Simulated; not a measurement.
# C₁₂H₂: geometry at several levels

Wanted for C₁₂H₂: geometry at several levels.

Program: an electronic-structure code. Level of theory: the levels named in each step. These are calculated values, not measurements.

## (1) Starting point

Bond lengths: C1–C2 1.209 Å, C2–C3 1.346 Å, C3–C4 1.223 Å, C4–C5 1.332 Å, C5–C6 1.227 Å, C6–C7 1.329 Å, C7–C8 1.227 Å, C8–C9 1.332 Å, C9–C10 1.223 Å, C10–C11 1.345 Å, C11–C12 1.208 Å, C1–H13 1.048 Å, C12–H14 1.048 Å. Angles: C1–C2–C3 180.0°, C2–C1–H13 180.0°, C2–C3–C4 180.0°, C3–C4–C5 180.0°, C4–C5–C6 180.0°, C5–C6–C7 180.0°, C6–C7–C8 180.0°, C7–C8–C9 180.0°, C8–C9–C10 180.0°, C9–C10–C11 180.0°, C10–C11–C12 180.0°, C11–C12–H14 180.0°.

Structure file:

```xyz
14

C     0.0000    0.0000   -7.0007
C     0.0000    0.0000   -5.7922
C     0.0000    0.0000   -4.4465
C     0.0000    0.0000   -3.2237
C     0.0000    0.0000   -1.8912
C     0.0000    0.0000   -0.6644
C     0.0000    0.0000    0.6651
C     0.0000    0.0000    1.8918
C     0.0000    0.0000    3.2240
C     0.0000    0.0000    4.4466
C     0.0000    0.0000    5.7918
C     0.0000    0.0000    7.0003
H     0.0000    0.0000   -8.0490
H     0.0000    0.0000    8.0483
```

## (2) A rough first relaxation, PBE-D4/def2-SVP

This run stands in another session on the same molecule. It ended at:

```xyz
14

C     0.0000    0.0000   -7.1025
C     0.0000    0.0000   -5.8662
C     0.0000    0.0000   -4.5141
C     0.0000    0.0000   -3.2623
C     0.0000    0.0000   -1.9244
C     0.0000    0.0000   -0.6674
C     0.0000    0.0000    0.6674
C     0.0000    0.0000    1.9244
C     0.0000    0.0000    3.2623
C     0.0000    0.0000    4.5141
C     0.0000    0.0000    5.8662
C     0.0000    0.0000    7.1025
H     0.0000    0.0000   -8.1842
H     0.0000    0.0000    8.1842
```

## (3) Relaxation, HF/STO-3G

The input, input.yaml:

```yaml
crystal:
  periodic: [false, false, false]
  atoms:
    - { symbol: C, position_ang: [0.0, 0.0, -7.10254556] }
    - { symbol: C, position_ang: [0.0, 0.0, -5.86623159] }
    - { symbol: C, position_ang: [0.0, 0.0, -4.51409441] }
    - { symbol: C, position_ang: [0.0, 0.0, -3.26225093] }
    - { symbol: C, position_ang: [0.0, 0.0, -1.92436349] }
    - { symbol: C, position_ang: [0.0, 0.0, -0.66743449] }
    - { symbol: C, position_ang: [0.0, 0.0, 0.66743438] }
    - { symbol: C, position_ang: [0.0, 0.0, 1.92436403] }
    - { symbol: C, position_ang: [0.0, 0.0, 3.26225112] }
    - { symbol: C, position_ang: [0.0, 0.0, 4.51409594] }
    - { symbol: C, position_ang: [0.0, 0.0, 5.86623296] }
    - { symbol: C, position_ang: [0.0, 0.0, 7.10254797] }
    - { symbol: H, position_ang: [0.0, 0.0, -8.18415369] }
    - { symbol: H, position_ang: [0.0, 0.0, 8.18415775] }
basis:
  gaussian: { orbitals: STO-3G }
hamiltonian:
  xc: hf
relax:
  f_tol: 0.004
  max_steps: 150
```

On the command line:

```bash
$ dft run input.yaml --threads 4 --pin off --max-ram 10240MiB --backend cpu --events-out ev --progress --plain --runs-dir out
```

The program printed:

```text
Warning: RAYON_NUM_THREADS=4 ignored (pool sized by the plan → 4); use --threads N
The last accepted step is kept in <dir> (removed where the run ends without a failure and the disk answers)
Engine: dft, x86_64-unknown-linux-gnu
Functional definition: HF
  exchange = exact_x
  correlation = 0
936 factors; integrals over basis functions are off by at most 1.3e-5 eV
mean field evaluation 1: about -12228.3724 eV, gradient 2.5e1 eV
mean field evaluation 2: about -12228.2740 eV, gradient 2.5e1 eV
mean field evaluation 4: about -12231.1809 eV, gradient 3.5e0 eV
mean field evaluation 8: about -12231.2277 eV, gradient 8.2e-3 eV
mean field -12231.22470228 eV, -449.4892171869 hartree, gradient 1.3e-5 eV, S^2 0.000000; 0 other end points of the search recorded, 0 dependent functions left out
the calculation of the forces begins
reference -12231.22470228 eV, -449.4892171869 hartree; 37, 37 occupied and 25, 25 virtual orbitals, 936 factors
relax step   1: F+E_penalty+E_count = -12231.22470228 eV  Δ(F+E_penalty+E_count) = +0.000e0 eV  max|allowed force component| = 9.766e0 eV/Å  Δτ_max = 0.0000 Å  (39 SCF iters, accepted)
these checks for a lower state are left out or cut short: starts, cluster_reference, orbital_swaps, neighbouring_geometries, increment
936 factors; integrals over basis functions are off by at most 1.2e-5 eV
mean field evaluation 16: about -12233.1327 eV, gradient 2.5e-1 eV
mean field -12233.02090221 eV, -449.5552263167 hartree, gradient 2.5e-5 eV, S^2 0.000000; 0 other end points of the search recorded, 0 dependent functions left out
the calculation of the forces begins
reference -12233.02090221 eV, -449.5552263167 hartree; 37, 37 occupied and 25, 25 virtual orbitals, 936 factors
relax step   2: F+E_penalty+E_count = -12233.02090221 eV  Δ(F+E_penalty+E_count) = -1.796e0 eV  max|allowed force component| = 2.740e0 eV/Å  Δτ_max = 0.1673 Å  (37 SCF iters, accepted)
these checks for a lower state are left out or cut short: starts, cluster_reference, orbital_swaps, neighbouring_geometries, increment
936 factors; integrals over basis functions are off by at most 1.2e-5 eV
mean field -12233.15872451 eV, -449.5602911928 hartree, gradient 2.6e-5 eV, S^2 0.000000; 0 other end points of the search recorded, 0 dependent functions left out
the calculation of the forces begins
reference -12233.15872451 eV, -449.5602911928 hartree; 37, 37 occupied and 25, 25 virtual orbitals, 936 factors
relax step   3: F+E_penalty+E_count = -12233.15872451 eV  Δ(F+E_penalty+E_count) = -1.378e-1 eV  max|allowed force component| = 4.868e-1 eV/Å  Δτ_max = 0.0741 Å  (32 SCF iters, accepted)
these checks for a lower state are left out or cut short: starts, cluster_reference, orbital_swaps, neighbouring_geometries, increment
936 factors; integrals over basis functions are off by at most 1.2e-5 eV
mean field evaluation 32: about -12233.2858 eV, gradient 5.3e-1 eV
mean field -12233.16716351 eV, -449.5606013203 hartree, gradient 2.6e-5 eV, S^2 0.000000; 0 other end points of the search recorded, 0 dependent functions left out
the calculation of the forces begins
reference -12233.16716351 eV, -449.5606013203 hartree; 37, 37 occupied and 25, 25 virtual orbitals, 936 factors
relax step   4: F+E_penalty+E_count = -12233.16716351 eV  Δ(F+E_penalty+E_count) = -8.439e-3 eV  max|allowed force component| = 5.169e-2 eV/Å  Δτ_max = 0.0182 Å  (32 SCF iters, accepted)
these checks for a lower state are left out or cut short: starts, cluster_reference, orbital_swaps, neighbouring_geometries, increment
936 factors; integrals over basis functions are off by at most 1.2e-5 eV
mean field -12233.16722183 eV, -449.5606034635 hartree, gradient 2.6e-5 eV, S^2 0.000000; 0 other end points of the search recorded, 0 dependent functions left out
the calculation of the forces begins
reference -12233.16722183 eV, -449.5606034635 hartree; 37, 37 occupied and 25, 25 virtual orbitals, 936 factors
relax step   5: F+E_penalty+E_count = -12233.16722183 eV  Δ(F+E_penalty+E_count) = -5.832e-5 eV  max|allowed force component| = 5.504e-3 eV/Å  Δτ_max = 0.0013 Å  (34 SCF iters, accepted)
these checks for a lower state are left out or cut short: starts, cluster_reference, orbital_swaps, neighbouring_geometries, increment
936 factors; integrals over basis functions are off by at most 1.2e-5 eV
mean field -12233.16722210 eV, -449.5606034737 hartree, gradient 2.6e-5 eV, S^2 0.000000; 0 other end points of the search recorded, 0 dependent functions left out
the calculation of the forces begins
reference -12233.16722210 eV, -449.5606034737 hartree; 37, 37 occupied and 25, 25 virtual orbitals, 936 factors
relax step   6: F+E_penalty+E_count = -12233.16722210 eV  Δ(F+E_penalty+E_count) = -2.778e-7 eV  max|allowed force component| = 1.185e-3 eV/Å  Δτ_max = 0.0000 Å  (34 SCF iters, accepted)
936 factors; integrals over basis functions are off by at most 1.2e-5 eV
mean field evaluation 64: about -12230.3951 eV, gradient 2.5e1 eV
mean field -12233.16722210 eV, -449.5606034737 hartree, gradient 2.6e-5 eV, S^2 0.000000; 1 other end points of the search recorded, 0 dependent functions left out
the calculation of the forces begins
reference -12233.16722210 eV, -449.5606034737 hartree; 37, 37 occupied and 25, 25 virtual orbitals, 936 factors
Total energy: -12233.16722210 eV, -449.5606034737 hartree
Atom 0 at    -0.000000    -0.000000    -7.040456 Å, force     0.000000     0.000000    -0.000213 eV/Å
Atom 1 at    -0.000000    -0.000000    -5.864510 Å, force    -0.000000     0.000000     0.000656 eV/Å
Atom 2 at     0.000000     0.000000    -4.462003 Å, force     0.000000    -0.000000     0.000401 eV/Å
Atom 3 at     0.000000     0.000000    -3.278956 Å, force    -0.000000     0.000000    -0.000827 eV/Å
Atom 4 at    -0.000000     0.000000    -1.882161 Å, force     0.000000     0.000000    -0.001185 eV/Å
Atom 5 at    -0.000000     0.000000    -0.698009 Å, force    -0.000000    -0.000000     0.000876 eV/Å
Atom 6 at    -0.000000     0.000000     0.698009 Å, force     0.000000     0.000000    -0.000876 eV/Å
Atom 7 at    -0.000000     0.000000     1.882162 Å, force     0.000000     0.000000     0.001185 eV/Å
Atom 8 at     0.000000     0.000000     3.278957 Å, force    -0.000000     0.000000     0.000827 eV/Å
Atom 9 at     0.000000     0.000000     4.462004 Å, force     0.000000    -0.000000    -0.000401 eV/Å
Atom 10 at    -0.000000    -0.000000     5.864512 Å, force    -0.000000     0.000000    -0.000656 eV/Å
Atom 11 at     0.000000    -0.000000     7.040458 Å, force    -0.000000    -0.000000     0.000213 eV/Å
Atom 12 at    -0.000000    -0.000000    -8.107287 Å, force     0.000000     0.000000     0.000049 eV/Å
Atom 13 at     0.000000    -0.000000     8.107291 Å, force     0.000000    -0.000000    -0.000049 eV/Å
Dipole moment:    -0.000000     0.000000     0.000000 e Å
```

It took 3 s on 4 threads of AMD EPYC 9R45 (Zen 5), shared host; peak memory 0.15 GiB.

Step by step:

| step | energy from step 1 (eV) | largest force component (eV/Å) |
| --- | --- | --- |
| 1 | 0.0000 | 9.7665 |
| 2 | -1.7962 | 2.7404 |
| 3 | -1.9340 | 0.4868 |
| 4 | -1.9425 | 0.0517 |
| 5 | -1.9425 | 0.0055 |
| 6 | -1.9425 | 0.0012 |

Step 1 is the start.

Before: Bond lengths: C1–C2 1.236 Å, C2–C3 1.352 Å, C3–C4 1.252 Å, C4–C5 1.338 Å, C5–C6 1.257 Å, C6–C7 1.335 Å, C7–C8 1.257 Å, C8–C9 1.338 Å, C9–C10 1.252 Å, C10–C11 1.352 Å, C11–C12 1.236 Å, C1–H13 1.082 Å, C12–H14 1.082 Å. Angles: C1–C2–C3 180.0°, C2–C1–H13 180.0°, C2–C3–C4 180.0°, C3–C4–C5 180.0°, C4–C5–C6 180.0°, C5–C6–C7 180.0°, C6–C7–C8 180.0°, C7–C8–C9 180.0°, C8–C9–C10 180.0°, C9–C10–C11 180.0°, C10–C11–C12 180.0°, C11–C12–H14 180.0°.

After: Bond lengths: C1–C2 1.176 Å, C2–C3 1.403 Å, C3–C4 1.183 Å, C4–C5 1.397 Å, C5–C6 1.184 Å, C6–C7 1.396 Å, C7–C8 1.184 Å, C8–C9 1.397 Å, C9–C10 1.183 Å, C10–C11 1.403 Å, C11–C12 1.176 Å, C1–H13 1.067 Å, C12–H14 1.067 Å. Angles: C1–C2–C3 180.0°, C2–C1–H13 180.0°, C2–C3–C4 180.0°, C3–C4–C5 180.0°, C4–C5–C6 180.0°, C5–C6–C7 180.0°, C6–C7–C8 180.0°, C7–C8–C9 180.0°, C8–C9–C10 180.0°, C9–C10–C11 180.0°, C10–C11–C12 180.0°, C11–C12–H14 180.0°.

## (4) Relaxation, HF/6-31G*

input.yaml: that of step 3 with these lines changed.

```diff
@@ -18,3 +18,3 @@
 basis:
-  gaussian: { orbitals: STO-3G }
+  gaussian: { orbitals: "6-31G*" }
 hamiltonian:
```

On the command line:

```bash
$ dft run input.yaml --threads 4 --pin off --max-ram 10240MiB --backend cpu --events-out ev --progress --plain --runs-dir out
```

The program printed:

```text
Warning: RAYON_NUM_THREADS=4 ignored (pool sized by the plan → 4); use --threads N
[... 5 set-up lines as earlier in the session ...]
2012 factors; integrals over basis functions are off by at most 3.6e-4 eV
mean field evaluation 1: about -12381.5571 eV, gradient 3.3e1 eV
mean field evaluation 2: about -12381.7758 eV, gradient 3.3e1 eV
mean field evaluation 4: about -12385.9812 eV, gradient 3.8e0 eV
mean field evaluation 8: about -12386.0408 eV, gradient 5.8e-1 eV
a density is far from that of the atoms, so the factors are made again for it
2138 factors; integrals over basis functions are off by at most 2.5e-4 eV
mean field evaluation 16: about -12385.8204 eV, gradient 1.2e-3 eV
mean field -12386.04360179 eV, -455.1787068038 hartree, gradient 8.1e-5 eV, S^2 0.000000; 0 other end points of the search recorded, 0 dependent functions left out
the calculation of the forces begins
reference -12386.04360179 eV, -455.1787068038 hartree; 37, 37 occupied and 147, 147 virtual orbitals, 2138 factors
relax step   1: F+E_penalty+E_count = -12386.04360179 eV  Δ(F+E_penalty+E_count) = +0.000e0 eV  max|allowed force component| = 6.946e0 eV/Å  Δτ_max = 0.0000 Å  (128 SCF iters, accepted)
these checks for a lower state are left out or cut short: starts, cluster_reference, orbital_swaps, neighbouring_geometries, increment
2012 factors; integrals over basis functions are off by at most 2.5e-4 eV
mean field evaluation 32: about -12387.1143 eV, gradient 1.5e-5 eV
a density is far from that of the atoms, so the factors are made again for it
2169 factors; integrals over basis functions are off by at most 2.3e-4 eV
mean field -12387.11434566 eV, -455.2180559152 hartree, gradient 1.5e-5 eV, S^2 0.000000; 0 other end points of the search recorded, 0 dependent functions left out
the calculation of the forces begins
reference -12387.11434566 eV, -455.2180559152 hartree; 37, 37 occupied and 147, 147 virtual orbitals, 2169 factors
relax step   2: F+E_penalty+E_count = -12387.11434566 eV  Δ(F+E_penalty+E_count) = -1.071e0 eV  max|allowed force component| = 1.255e0 eV/Å  Δτ_max = 0.1436 Å  (133 SCF iters, accepted)
these checks for a lower state are left out or cut short: starts, cluster_reference, orbital_swaps, neighbouring_geometries, increment
2012 factors; integrals over basis functions are off by at most 2.6e-4 eV
a density is far from that of the atoms, so the factors are made again for it
2165 factors; integrals over basis functions are off by at most 2.3e-4 eV
mean field -12387.15942588 eV, -455.2197125830 hartree, gradient 1.5e-5 eV, S^2 0.000000; 0 other end points of the search recorded, 0 dependent functions left out
the calculation of the forces begins
reference -12387.15942588 eV, -455.2197125830 hartree; 37, 37 occupied and 147, 147 virtual orbitals, 2165 factors
relax step   3: F+E_penalty+E_count = -12387.15942588 eV  Δ(F+E_penalty+E_count) = -4.508e-2 eV  max|allowed force component| = 1.171e-1 eV/Å  Δτ_max = 0.0349 Å  (110 SCF iters, accepted)
these checks for a lower state are left out or cut short: starts, cluster_reference, orbital_swaps, neighbouring_geometries, increment
2012 factors; integrals over basis functions are off by at most 2.6e-4 eV
mean field evaluation 64: about -12386.9011 eV, gradient 1.6e0 eV
a density is far from that of the atoms, so the factors are made again for it
2165 factors; integrals over basis functions are off by at most 2.3e-4 eV
mean field -12387.16138226 eV, -455.2197844784 hartree, gradient 1.5e-5 eV, S^2 0.000000; 0 other end points of the search recorded, 0 dependent functions left out
the calculation of the forces begins
reference -12387.16138226 eV, -455.2197844784 hartree; 37, 37 occupied and 147, 147 virtual orbitals, 2165 factors
relax step   4: F+E_penalty+E_count = -12387.16138226 eV  Δ(F+E_penalty+E_count) = -1.956e-3 eV  max|allowed force component| = 4.759e-2 eV/Å  Δτ_max = 0.0114 Å  (110 SCF iters, accepted)
these checks for a lower state are left out or cut short: starts, cluster_reference, orbital_swaps, neighbouring_geometries, increment
2012 factors; integrals over basis functions are off by at most 2.7e-4 eV
a density is far from that of the atoms, so the factors are made again for it
2165 factors; integrals over basis functions are off by at most 2.3e-4 eV
mean field evaluation 96: about -12387.1587 eV, gradient 1.0e0 eV
mean field -12387.16142208 eV, -455.2197859419 hartree, gradient 1.5e-5 eV, S^2 0.000000; 0 other end points of the search recorded, 0 dependent functions left out
the calculation of the forces begins
reference -12387.16142208 eV, -455.2197859419 hartree; 37, 37 occupied and 147, 147 virtual orbitals, 2165 factors
relax step   5: F+E_penalty+E_count = -12387.16142208 eV  Δ(F+E_penalty+E_count) = -3.983e-5 eV  max|allowed force component| = 1.449e-2 eV/Å  Δτ_max = 0.0007 Å  (108 SCF iters, accepted)
these checks for a lower state are left out or cut short: starts, cluster_reference, orbital_swaps, neighbouring_geometries, increment
2012 factors; integrals over basis functions are off by at most 2.7e-4 eV
a density is far from that of the atoms, so the factors are made again for it
2165 factors; integrals over basis functions are off by at most 2.3e-4 eV
mean field -12387.16142281 eV, -455.2197859688 hartree, gradient 1.5e-5 eV, S^2 0.000000; 0 other end points of the search recorded, 0 dependent functions left out
the calculation of the forces begins
reference -12387.16142281 eV, -455.2197859688 hartree; 37, 37 occupied and 147, 147 virtual orbitals, 2165 factors
relax step   6: F+E_penalty+E_count = -12387.16142281 eV  Δ(F+E_penalty+E_count) = -7.308e-7 eV  max|allowed force component| = 1.349e-2 eV/Å  Δτ_max = 0.0001 Å  (109 SCF iters, accepted)
these checks for a lower state are left out or cut short: starts, cluster_reference, orbital_swaps, neighbouring_geometries, increment
2012 factors; integrals over basis functions are off by at most 2.7e-4 eV
mean field evaluation 128: about -12387.1614 eV, gradient 9.8e-3 eV
a density is far from that of the atoms, so the factors are made again for it
2165 factors; integrals over basis functions are off by at most 2.3e-4 eV
mean field -12387.16142425 eV, -455.2197860217 hartree, gradient 1.5e-5 eV, S^2 0.000000; 0 other end points of the search recorded, 0 dependent functions left out
the calculation of the forces begins
reference -12387.16142425 eV, -455.2197860217 hartree; 37, 37 occupied and 147, 147 virtual orbitals, 2165 factors
relax step   7: F+E_penalty+E_count = -12387.16142425 eV  Δ(F+E_penalty+E_count) = -1.439e-6 eV  max|allowed force component| = 9.895e-4 eV/Å  Δτ_max = 0.0001 Å  (107 SCF iters, accepted)
2012 factors; integrals over basis functions are off by at most 2.7e-4 eV
mean field evaluation 160: about -12387.1613 eV, gradient 1.6e-1 eV
a density is far from that of the atoms, so the factors are made again for it
2165 factors; integrals over basis functions are off by at most 2.3e-4 eV
mean field -12387.16142425 eV, -455.2197860217 hartree, gradient 1.5e-5 eV, S^2 0.000000; 0 other end points of the search recorded, 0 dependent functions left out
the calculation of the forces begins
reference -12387.16142425 eV, -455.2197860217 hartree; 37, 37 occupied and 147, 147 virtual orbitals, 2165 factors
Total energy: -12387.16142425 eV, -455.2197860217 hartree
Atom 0 at    -0.000000    -0.000000    -7.024733 Å, force     0.000000    -0.000000    -0.000728 eV/Å
Atom 1 at     0.000000    -0.000000    -5.836634 Å, force    -0.000000    -0.000000     0.000989 eV/Å
Atom 2 at     0.000000    -0.000000    -4.452909 Å, force     0.000000    -0.000000    -0.000293 eV/Å
Atom 3 at     0.000000     0.000000    -3.260460 Å, force    -0.000000     0.000000    -0.000015 eV/Å
Atom 4 at     0.000000     0.000000    -1.882216 Å, force     0.000000    -0.000000    -0.000524 eV/Å
Atom 5 at     0.000000     0.000000    -0.688719 Å, force     0.000000    -0.000000     0.000334 eV/Å
Atom 6 at     0.000000     0.000000     0.688719 Å, force     0.000000     0.000000    -0.000334 eV/Å
Atom 7 at     0.000000     0.000000     1.882217 Å, force    -0.000000    -0.000000     0.000524 eV/Å
Atom 8 at     0.000000     0.000000     3.260460 Å, force    -0.000000    -0.000000     0.000015 eV/Å
Atom 9 at     0.000000     0.000000     4.452911 Å, force     0.000000     0.000000     0.000293 eV/Å
Atom 10 at     0.000000    -0.000000     5.836635 Å, force    -0.000000    -0.000000    -0.000989 eV/Å
Atom 11 at    -0.000000    -0.000000     7.024735 Å, force     0.000000    -0.000000     0.000728 eV/Å
Atom 12 at    -0.000000    -0.000000    -8.082110 Å, force    -0.000000     0.000000     0.000007 eV/Å
Atom 13 at    -0.000000    -0.000000     8.082114 Å, force     0.000000     0.000000    -0.000007 eV/Å
Dipole moment:    -0.000000    -0.000000    -0.000000 e Å
```

Wall time 27 s (4 threads of AMD EPYC 9R45 (Zen 5), shared host); peak memory 0.64 GiB.

The steps of the relaxation:

```csv
step,E - E(step 1) (eV),largest force component (eV/Å)
1,0.0000,6.9455
2,-1.0707,1.2546
3,-1.1158,0.1171
4,-1.1178,0.0476
5,-1.1178,0.0145
6,-1.1178,0.0135
7,-1.1178,0.0010
```

Step 1 is the start.

Before: Bond lengths: C1–C2 1.236 Å, C2–C3 1.352 Å, C3–C4 1.252 Å, C4–C5 1.338 Å, C5–C6 1.257 Å, C6–C7 1.335 Å, C7–C8 1.257 Å, C8–C9 1.338 Å, C9–C10 1.252 Å, C10–C11 1.352 Å, C11–C12 1.236 Å, C1–H13 1.082 Å, C12–H14 1.082 Å. Angles: C1–C2–C3 180.0°, C2–C1–H13 180.0°, C2–C3–C4 180.0°, C3–C4–C5 180.0°, C4–C5–C6 180.0°, C5–C6–C7 180.0°, C6–C7–C8 180.0°, C7–C8–C9 180.0°, C8–C9–C10 180.0°, C9–C10–C11 180.0°, C10–C11–C12 180.0°, C11–C12–H14 180.0°.

After: Bond lengths: C1–C2 1.188 Å, C2–C3 1.384 Å, C3–C4 1.192 Å, C4–C5 1.378 Å, C5–C6 1.193 Å, C6–C7 1.377 Å, C7–C8 1.193 Å, C8–C9 1.378 Å, C9–C10 1.192 Å, C10–C11 1.384 Å, C11–C12 1.188 Å, C1–H13 1.057 Å, C12–H14 1.057 Å. Angles: C1–C2–C3 180.0°, C2–C1–H13 180.0°, C2–C3–C4 180.0°, C3–C4–C5 180.0°, C4–C5–C6 180.0°, C5–C6–C7 180.0°, C6–C7–C8 180.0°, C7–C8–C9 180.0°, C8–C9–C10 180.0°, C9–C10–C11 180.0°, C10–C11–C12 180.0°, C11–C12–H14 180.0°.

(Continued in part 2 of 2.)
